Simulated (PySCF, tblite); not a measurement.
# CH9BrNSi3 radical: geometry, infrared bands and EPR parameters

What infrared bands and EPR parameters should CH9BrNSi3 radical (`[SiH2]CN([SiH3])[SiH2]Br`) show?

The runs use tblite 0.8.0 and PySCF 2.14.0, with density-fitted response routines of our own; the level of theory stands in each step. All values are computed, except where a source is named. Atoms are numbered from 0 throughout.

**1. Starting geometry**

15 atoms, charge 0, multiplicity 2; geometry from: force field or distance geometry start.

Bonds of the start (Å): Si0–C1 1.89, C1–N2 1.48, N2–Si3 1.70, N2–Si4 1.72, Si4–Br5 2.22, Si0–H6 1.49, Si0–H7 1.49, C1–H8 1.08, C1–H9 1.09, Si3–H10 1.49, Si3–H11 1.48, Si3–H12 1.47, Si4–H13 1.49, Si4–H14 1.48.

**2. Relaxing the molecule with GFN2-xTB**

The job: settings as JSON, then the geometry in Å.

```
{"job": {"kind": "relax", "xc": "GFN2-xTB", "basis": "xTB"}, "charge": 0, "multiplicity": 2}
Si    -1.130300    -2.033300     0.753200
C     -0.627000    -1.051300    -0.778400
N      0.128000     0.196500    -0.515000
Si     1.789600     0.272500    -0.158300
Si    -0.546400     1.667400     0.064100
Br    -2.561400     1.965800    -0.821400
H     -1.988800    -1.188900     1.636100
H      0.066600    -2.445000     1.531400
H     -1.514000    -0.852100    -1.364100
H     -0.021800    -1.717800    -1.400100
H      1.971600     0.286100     1.318300
H      2.401800    -0.969500    -0.693400
H      2.415900     1.439400    -0.789000
H      0.288700     2.833900    -0.337700
H     -0.677000     1.604200     1.532500
```

Run with:

```
$ OMP_NUM_THREADS=1 python probes_run.py task.json out
```

This one command runs all jobs of the session in turn.

Log:

```text
step      E/eV     max force
  0    -515.75529    1.926
  1    -515.83612    0.674
  2    -515.86854    0.388
  3    -515.88831    0.460
  4    -515.91306    0.378
  5    -515.93558    0.317
  6    -515.94991    0.277
  7    -515.95757    0.206
  8    -515.96425    0.225
  9    -515.97226    0.281
 10    -515.98074    0.250
 11    -515.98852    0.225
 12    -515.99634    0.209
 13    -516.00494    0.292
 14    -516.01374    0.307
 15    -516.02035    0.204
 16    -516.02367    0.122
 17    -516.02556    0.120
 18    -516.02713    0.102
 19    -516.02834    0.081
 20    -516.02933    0.078
 21    -516.03026    0.095
 22    -516.03113    0.084
 23    -516.03179    0.055
 24    -516.03217    0.039
 25    -516.03238    0.032
 26    -516.03254    0.035
 27    -516.03267    0.029
 28    -516.03278    0.029
 29    -516.03290    0.031
 30    -516.03302    0.028
 31    -516.03312    0.025
 32    -516.03319    0.023
 33    -516.03326    0.025
 34    -516.03334    0.030
 35    -516.03346    0.030
 36    -516.03359    0.033
 37    -516.03372    0.033
 38    -516.03391    0.036
 39    -516.03421    0.061
 40    -516.03462    0.073
 41    -516.03501    0.061
 42    -516.03532    0.045
 43    -516.03565    0.052
 44    -516.03613    0.080
 45    -516.03690    0.105
 46    -516.03781    0.107
 47    -516.03868    0.095
 48    -516.03949    0.098
 49    -516.04051    0.122
 50    -516.04200    0.151
 51    -516.04349    0.189
 52    -516.04259    0.211
 53    -516.04589    0.068
 54    -516.04653    0.060
 55    -516.04751    0.064
 56    -516.04782    0.043
 57    -516.04828    0.034
 58    -516.04863    0.051
 59    -516.04909    0.077
 60    -516.04964    0.085
 61    -516.05017    0.061
 62    -516.05049    0.031
 63    -516.05062    0.032
 64    -516.05066    0.030
 65    -516.05076    0.034
 66    -516.05085    0.033
 67    -516.05111    0.026
 68    -516.05119    0.022
 69    -516.05125    0.017
 70    -516.05128    0.013
 71    -516.05132    0.017
 72    -516.05138    0.028
 73    -516.05146    0.028
 74    -516.05153    0.029
 75    -516.05157    0.018
 76    -516.05161    0.014
 77    -516.05164    0.011
 78    -516.05166    0.014
 79    -516.05169    0.015
 80    -516.05171    0.017
 81    -516.05173    0.009
```

Relaxation path: (not every step is listed)

```
step  energy from step 0 (eV)  largest force (eV/Å)
   0                   0.0000                1.9260
   1                  -0.0808                0.6742
   2                  -0.1133                0.3884
   3                  -0.1330                0.4598
   4                  -0.1578                0.3781
   5                  -0.1803                0.3165
   6                  -0.1946                0.2770
   7                  -0.2023                0.2056
   8                  -0.2090                0.2248
  14                  -0.2585                0.3070
  20                  -0.2740                0.0782
  26                  -0.2773                0.0350
  32                  -0.2779                0.0232
  38                  -0.2786                0.0359
  44                  -0.2808                0.0797
  50                  -0.2867                0.1513
  56                  -0.2925                0.0427
  62                  -0.2952                0.0309
  68                  -0.2959                0.0220
  74                  -0.2962                0.0289
  76                  -0.2963                0.0138
  77                  -0.2964                0.0110
  78                  -0.2964                0.0139
  79                  -0.2964                0.0146
  80                  -0.2964                0.0171
  81                  -0.2964                0.0093
```

Close pairs (by a distance rule), those that changed most:

| bond | before (Å) | after (Å) | change (Å) |
| --- | --- | --- | --- |
| Si4–H13 | 1.490 | 1.449 | -0.041 |
| N2–Si3 | 1.701 | 1.738 | +0.037 |
| Si0–H6 | 1.493 | 1.461 | -0.032 |
| Si0–H7 | 1.486 | 1.461 | -0.025 |
| Si3–H11 | 1.484 | 1.461 | -0.024 |
| Si3–H10 | 1.488 | 1.467 | -0.021 |
| Si4–H14 | 1.476 | 1.460 | -0.016 |
| C1–N2 | 1.482 | 1.468 | -0.014 |

The final coordinates are the input of the step that follows.

**3. Vibrational analysis with GFN2-xTB**

The job: settings as JSON, then the geometry in Å.

```
{"job": {"kind": "ir", "xc": "GFN2-xTB", "basis": "xTB"}, "charge": 0, "multiplicity": 2}
Si    -1.105060    -1.833345     0.981516
C     -0.526873    -1.010411    -0.628069
N      0.200975     0.242064    -0.390515
Si     1.933506     0.123829    -0.309510
Si    -0.659900     1.653806     0.075611
Br    -2.483092     1.772624    -1.165854
H     -2.182916    -1.095484     1.636677
H     -0.004706    -2.101911     1.904753
H     -1.388015    -0.804985    -1.271898
H      0.129301    -1.676887    -1.192007
H      2.320355    -0.618268     0.894814
H      2.355301    -0.584437    -1.515549
H      2.433297     1.491606    -0.247697
H      0.124976     2.828883    -0.243918
H     -1.151564     1.620905     1.449734
```

Log:

```text
mode    cm-1     km/mol
  1      14.1      2.99
  2      40.3      0.61
  3      71.3      2.56
  4     114.1      3.53
  5     142.6      3.30
  6     157.4      2.61
  7     204.8      1.40
  8     295.8      4.90
  9     312.5      2.26
 10     440.6     19.70
 11     474.5     19.25
 12     506.3     77.09
 13     539.7     23.72
 14     569.3     33.87
 15     581.4     62.06
 16     606.5     23.14
 17     631.6     45.20
 18     738.7    116.21
 19     747.1    349.63
 20     757.0    204.32
 21     764.4    271.56
 22     774.6    103.18
 23     782.7    199.98
 24     792.2    307.44
 25     823.7    374.53
 26     995.0    262.27
 27    1099.2    187.52
 28    1242.1     85.08
 29    1278.0     11.17
 30    1479.2      6.83
 31    2229.2    186.48
 32    2267.9     16.24
 33    2276.3    588.68
 34    2284.2     23.75
 35    2284.5    610.31
 36    2310.4    250.80
 37    2386.0    298.86
 38    2920.8     36.35
 39    2949.7     29.02
```

Which atoms move in the most intense modes:

```csv
cm⁻¹,km/mol,atoms
747,349.6,"H14 29 %, H13 18 %, C1 15 %"
764,271.6,"H6 24 %, H7 22 %, Si0 16 %, C1 12 %"
792,307.4,"H10 45 %, H11 23 %"
824,374.5,"H12 29 %, H10 25 %, H11 21 %"
995,262.3,"N2 60 %, H9 13 %"
2276,588.7,"H7 65 %, H14 17 %"
2284,610.3,"H11 44 %, H14 32 %, H6 17 %"
2386,298.9,H13 94 %
```

**4. g tensor and hyperfine couplings: B3LYP/def2-TZVP-core+pcH-1**

The job, as its differences from that of step 3:

```diff
@@ -1,2 +1,2 @@
-{"job": {"kind": "ir", "xc": "GFN2-xTB", "basis": "xTB"}, "charge": 0, "multiplicity": 2}
+{"job": {"kind": "epr", "basis": "pcH-1"}, "charge": 0, "multiplicity": 2}
 Si    -1.105060    -1.833345     0.981516
```

Level: UKS B3LYP, def2-TZVP-core on Br, pcH-1 on C H N Si, non-relativistic, mean-field spin-orbit, GIAO.

Log:

```text
UKS, coarse grid
  cycle   1  E = -3540.93949189  |g| = 1.59e+00
  cycle   2  E = -3540.86967176  |g| = 7.19e-01
  cycle   3  E = -3540.85820601  |g| = 6.26e-01
  cycle   4  E = -3541.01126385  |g| = 9.98e-02
  cycle   5  E = -3541.01392551  |g| = 2.51e-02
  cycle   6  E = -3541.01417393  |g| = 7.95e-03
  cycle   7  E = -3541.01420706  |g| = 1.49e-03
  cycle   8  E = -3541.01420724  |g| = 6.91e-04
UKS, final grid
  cycle   1  E = -3541.01429384  |g| = 7.25e-04
  cycle   2  E = -3541.01429370  |g| = 9.44e-04
  cycle   3  E = -3541.01429408  |g| = 1.17e-04
  cycle   4  E = -3541.01429409  |g| = 5.50e-05
  cycle   5  E = -3541.01429409  |g| = 2.16e-05
E = -3541.01429409 Eh   <S^2> = 0.7519 (exact 0.7500)
g shifts (ppm)      1          2          3
  rmc          -135       -135       -135
  gc             19         92         64
  oz_so        -288       1829       2382
  total        -403       1787       2312
hyperfine (MHz)  atom isotope    a_iso     a_fc   dipolar eigenvalues
    0  29Si    -381.54    -382.53   -177.31     88.40     88.90
    1   13C      33.66      33.65     -2.67     -2.41      5.08
    2   14N      12.86      12.86     -2.77     -2.69      5.46
    3  29Si       1.10       1.09     -0.91      0.22      0.70
    4  29Si      -1.07      -1.07     -1.25      0.26      0.99
    5  79Br       0.83       0.81     -1.41     -0.47      1.88
    6    1H      21.03      21.00    -10.21      1.45      8.76
    7    1H      22.53      22.50    -10.12      1.47      8.64
    8    1H      -2.50      -2.50     -4.14     -1.87      6.01
    9    1H       0.00       0.01     -4.44     -1.97      6.41
   10    1H      -0.27      -0.27     -1.39     -1.03      2.41
   11    1H       0.24       0.24     -0.84     -0.58      1.43
   12    1H       0.46       0.46     -0.75     -0.53      1.28
   13    1H      -0.77      -0.77     -0.85     -0.47      1.32
   14    1H      -1.59      -1.59     -1.77     -1.07      2.84
```

Wall time 6.3 min (1 thread of Arm Neoverse N1, shared host); peak memory 1.5 GiB.

Principal g values 2.00192, 2.00411, 2.00463; g(iso) = 2.00355, against 2.00232 for a free electron.

Mean a(iso) over the nuclei that a row names, and the largest dipolar term of the row (other rows stand at the frozen geometry):

| nuclei | isotope | a(iso) (MHz) | a(iso) (G, at g = 2.0023) | largest dipolar term (MHz) |
| --- | --- | --- | --- | --- |
| Si0 | 29Si | -381.5 | -136.1 | -177.3 |
| C1 | 13C | 33.7 | 12.0 | 5.1 |
| H6, H7 | 1H | 21.8 | 7.8 | -10.2 |
| N2 | 14N | 12.9 | 4.6 | 5.5 |
| H8, H9 | 1H | -1.2 | -0.4 | 6.4 |
| H13, H14 | 1H | -1.2 | -0.4 | 2.8 |
| Si3 | 29Si | 1.1 | 0.4 | -0.9 |
| Si4 | 29Si | -1.1 | -0.4 | -1.3 |
| Br5 | 79Br | 0.8 | 0.3 | 1.9 |
| H10, H11, H12 | 1H | 0.1 | 0.1 | 2.4 |

Mulliken spin populations:

Si0 0.97; C1 0.00; N2 0.04; Si3 0.00; Si4 0.00; Br5 0.00; H6 -0.01; H7 -0.01; H8 0.00; H9 0.00; H10 0.00; H11 0.00; H12 0.00; H13 0.00; H14 0.00

In first order the couplings over 0.8 MHz of 1H, 14N, 79Br give 324 distinct lines over 27.3 G, if the averaged nuclei exchange fast; the same motion can average rows kept apart here too.

Orbitals, density, ELF and potential are computed afterwards from the orbital file.

ELF in a plane through or near 5 of the atoms.

Ten even steps from '0' (0.00) to '9' (1.00):
```
0000000000000000000000000000
0000000000000000000000000000
0000000000000000012221000000
0000000000000001246776510000
0000000000000014568898730000
0000000123100036766798751000
0000001377610024236257631000
0000012588720013167378741000
0000011121133213523799982000
0000144078178751113699982000
0001699710288873000146630000
0005999996136863210000000000
0005999982012063131000000000
0000577300598184132121000000
0000000006999931333343100000
0000000049999941234543100000
0000000038999710124442100000
0000000001564000012210000000
0000000000000000000000000000
0000000000000000000000000000
```
The map spans 10.6 Å across and 10.6 Å up, centred on the molecule. Atoms in the plane (x, y in Å): Si0 (1.7, 1.6), Si3 (-1.9, 0.3), Si4 (0.3, -1.7), H12 (-2.7, -0.8), H13 (-0.8, -2.7).

log10 of the density (e/Å³) in the same plane.

Ten even steps from ' ' (-4.0) to '@' (1.7):
```
                                  ..............        
                              ..................        
                          ....::::::::::::::....        
              ............::------======----::::..      
          ....::::::::::::----====++++======--::::..    
        ..::::--------------==++++******++====--::..    
      ..::----==++++====--==++++**%%%%##**++==--::....  
    ..::--====++****++++====++****%%@@##****++==--::..  
    ..::--==++**####**++++++++++************++==--::..  
  ....--==++++**@@@@##********++++++++++++++====::....  
  ..::--==++************####**++++============--::..    
  ..::--==++**##****++****##****++++==------::::..      
  ....--==++++++++++==++****%%##**++++==----::::..      
    ..::----========++****##@@%%****++++==----::..      
      ....::::----==++####******++++++++====--::..      
          ....::--==++******++++++++++====----::..      
              ..::--==++++==============----::::..      
              ....::::--------------------::::..        
                  ..............::::::::....            
                                                        
```
The map spans 10.6 Å across and 10.6 Å up, centred on the molecule. Atoms in the plane (x, y in Å): Si0 (1.7, 1.6), Si3 (-1.9, 0.3), Si4 (0.3, -1.7), H12 (-2.7, -0.8), H13 (-0.8, -2.7).

On the surface of density 0.002 e/bohr³ the electrostatic potential runs from -0.46 V near Br5 to 1.58 V near H12.

The spin density lies nearest to Si0 67 %; H6, H7 about 10 % each.

**5. Summary of results**

| quantity | value |
| --- | --- |
| strongest single infrared mode (GFN2-xTB) | 2284 cm⁻¹, 610 km/mol |
| zero-point energy (GFN2-xTB) | 57.0 kcal/mol |
| g(iso) (B3LYP) | 2.00355 |
| ⟨S²⟩ | 0.752 (exact 0.75) |
| largest a(iso) (averaged by class) | 29Si on Si0, -381.5 MHz |
| potential on the surface of density 0.002 e/bohr³, 1st and 99th percentile | -0.46 V and 1.58 V |

**Reading.** Relaxing lowered the energy by 0.296 eV in 81 steps; the close pair that moved most is Si4–H13, from 1.490 to 1.449 Å. All 39 modes are real, so the xTB geometry is a minimum. GFN2-xTB is a fitted tight-binding method: band positions and strengths are rough. Its intensities can rank the bands wrongly. Si0 carries the largest spin population, 0.97 e. The isotropic g lies 1.2 ppt above the free-electron value. The hyperfine terms hold no scalar relativity, which the heavier nuclei need. These values are for one conformer; the search (at its own cheap level) found 2 more, at 0.37, 1.13 kcal/mol, and measured spectra average over such forms.
